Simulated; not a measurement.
# Ca2AsI: energies, forces and stress near the listed structure

Aim: see how energy, forces, stress and gap of Ca2AsI answer to random distortions, further strains and shifts. Nothing is relaxed unless a step says so.

Program: an electronic-structure code. Level of theory: DFT PBE, scalar-relativistic, plane waves, PAW. These are calculated values, not measurements.

1 further run of the same task is left out (set aside as unsound or not needed).

**1. The system as given**

The structure is trigonal, space group R-3m (No. 166). The conventional cell has a = 4.397 Å, b = 4.397 Å, c = 22.290 Å, α = 90.00°, β = 90.00°, γ = 120.00°. Around Ca (site symmetry 3m) lie 3 As at 2.92 Å and 3 I at 3.41 Å. As (site symmetry -3m) has 6 Ca at 2.92 Å as nearest neighbours. I (site symmetry -3m) has 6 Ca at 3.41 Å as nearest neighbours.

Structure file:

```xyz
4
Lattice="2.1985 1.2693 7.4300 -2.1985 1.2693 7.4300 0.0000 -2.5386 7.4300" Properties=species:S:1:pos:R:3 pbc="T T T"
Ca    0.0000    0.0000    5.1557
Ca    0.0000    0.0000   17.1343
As    0.0000    0.0000   11.1450
I     0.0000    0.0000    0.0000
```

The structure comes from the Crystallography Open Database.

**2. A distortion that keeps the symmetry**

The change: strain xx, yy, zz, yz, xz, xy = +5.5, +5.5, -0.5, +0.0, +0.0, +0.0 %; atoms moved by 0.25 Å root mean square, at most 0.35 Å.

Contents of input.yaml:

```yaml
crystal:
  lattice:
    - [2.3190648949, 1.3389127414, 7.3916612]
    - [-2.3190648949, 1.3389127414, 7.3916612]
    - [0.0, -2.6778254827, 7.3916612]
  atoms:
    - { symbol: Ca, position: [0.2471615249, 0.2471615249, 0.2471615249] }
    - { symbol: Ca, position: [0.7528384751, 0.7528384751, 0.7528384751] }
    - { symbol: As, position: [0.5, 0.5, 0.5] }
    - { symbol: I, position: [0.0, 0.0, 0.0] }
basis:
  ecutwfc: 420
kpoints:
  mp_grid: { grid: [9, 9, 9] }
hamiltonian:
  xc: pbe
scf:
  occupations: { method: gaussian, width: 0.02 }
output:
  forces: true
  stress: true
  eigenvalues: true
```

**3. A random distortion, cell strained**

Contents of input.yaml:

```yaml
crystal:
  lattice:
    - [2.2665223331, 1.3151678455, 7.6522514834]
    - [-2.3018270921, 1.2931828536, 7.6664537883]
    - [-0.036691941, -2.625513999, 7.6622847283]
  atoms:
    - { symbol: Ca, position: [0.225089344, 0.2369519819, 0.2299098181] }
    - { symbol: Ca, position: [0.7590194098, 0.7467246589, 0.7764676407] }
    - { symbol: As, position: [0.5298953513, 0.4786012685, 0.5102476602] }
    - { symbol: I, position: [-0.014004105, 0.0377220907, -0.0166251189] }
basis:
  ecutwfc: 420
kpoints:
  mp_grid: { grid: [9, 9, 9] }
hamiltonian:
  xc: pbe
scf:
  occupations: { method: gaussian, width: 0.02 }
output:
  forces: true
  stress: true
  eigenvalues: true
  populations: true
```

**4. A change within the space group**

Contents of input.yaml:

```yaml
crystal:
  lattice:
    - [2.2298058274, 1.2873789947, 7.6472532]
    - [-2.2298058274, 1.2873789947, 7.6472532]
    - [0.0, -2.5747579894, 7.6472532]
  atoms:
    - { symbol: Ca, position: [0.235106766, 0.235106766, 0.235106766] }
    - { symbol: Ca, position: [0.764893234, 0.764893234, 0.764893234] }
    - { symbol: As, position: [0.5, 0.5, 0.5] }
    - { symbol: I, position: [0.0, 0.0, 0.0] }
basis:
  ecutwfc: 420
kpoints:
  mp_grid: { grid: [9, 9, 9] }
hamiltonian:
  xc: pbe
scf:
  occupations: { method: gaussian, width: 0.02 }
output:
  forces: true
  stress: true
  eigenvalues: true
  populations: true
```

**5. A change within a subgroup**

Contents of input.yaml:

```yaml
crystal:
  lattice:
    - [2.3608692799, 1.3630750353, 7.3111929283]
    - [-1.9135847724, 1.6268949392, 7.133774043]
    - [0.4521169925, -2.4706129744, 7.1337591287]
  atoms:
    - { symbol: Ca, position: [0.325376199, 0.1871001594, 0.1871001594] }
    - { symbol: Ca, position: [0.674623801, 0.8128998406, 0.8128998406] }
    - { symbol: As, position: [0.5, 0.5, 0.5] }
    - { symbol: I, position: [0.0, 0.0, 0.0] }
basis:
  ecutwfc: 420
kpoints:
  mp_grid: { grid: [9, 9, 9] }
hamiltonian:
  xc: pbe
scf:
  occupations: { method: gaussian, width: 0.02 }
output:
  forces: true
  stress: true
  eigenvalues: true
```

**6. A change within the space group**

Contents of input.yaml:

```yaml
crystal:
  lattice:
    - [2.2312348519, 1.2882040424, 8.2093327]
    - [-2.2312348519, 1.2882040424, 8.2093327]
    - [0.0, -2.5764080847, 8.2093327]
  atoms:
    - { symbol: Ca, position: [0.2154384751, 0.2154384751, 0.2154384751] }
    - { symbol: Ca, position: [0.7845615249, 0.7845615249, 0.7845615249] }
    - { symbol: As, position: [0.5, 0.5, 0.5] }
    - { symbol: I, position: [0.0, 0.0, 0.0] }
basis:
  ecutwfc: 420
kpoints:
  mp_grid: { grid: [9, 9, 9] }
hamiltonian:
  xc: pbe
scf:
  occupations: { method: gaussian, width: 0.02 }
output:
  forces: true
  stress: true
  eigenvalues: true
```

**Question.** What will these runs give? Wanted: for each run, case; energy; pressure; largest force.

**Answer**, as computed:

```
step                                  case  energy (meV/atom)  pressure (GPa)  largest force (eV/Å)  gap on the mesh (eV)
   2  a distortion that keeps the symmetry               +0.0            -3.8                  2.06                  0.24
   3    a random distortion, cell strained             -167.9            -2.7                  1.18                  1.35
   4       a change within the space group             -223.0            -2.1                  0.78                  1.28
   5            a change within a subgroup              -89.1             1.4                  1.03                  0.67
   6       a change within the space group              -58.7             0.7                  1.98                  1.85
```

Energies are counted from step 2, with the smearing taken to zero. 

Among the distorted cells of the listed formula and level the largest force, 2.06 eV/Å, comes in step 2, shared by 2 atoms. Among the distorted cells of the listed formula and level the gap runs from 0.24 eV to 1.85 eV. Spin-orbit coupling is left out, which matters for the bands of I.

The gaps are Kohn-Sham values of a semilocal functional, not quasiparticle or optical gaps. Such gaps usually fall short of the measured ones; spin-orbit coupling, left out here, narrows gaps with I, so the two errors partly cancel.

Cost: 5 timed runs behind this (PBE single point; inputs of 4 atoms) took 11 s to 1.7 min of wall time each (median 14 s), on one thread (processor not recorded). The program was a development build.
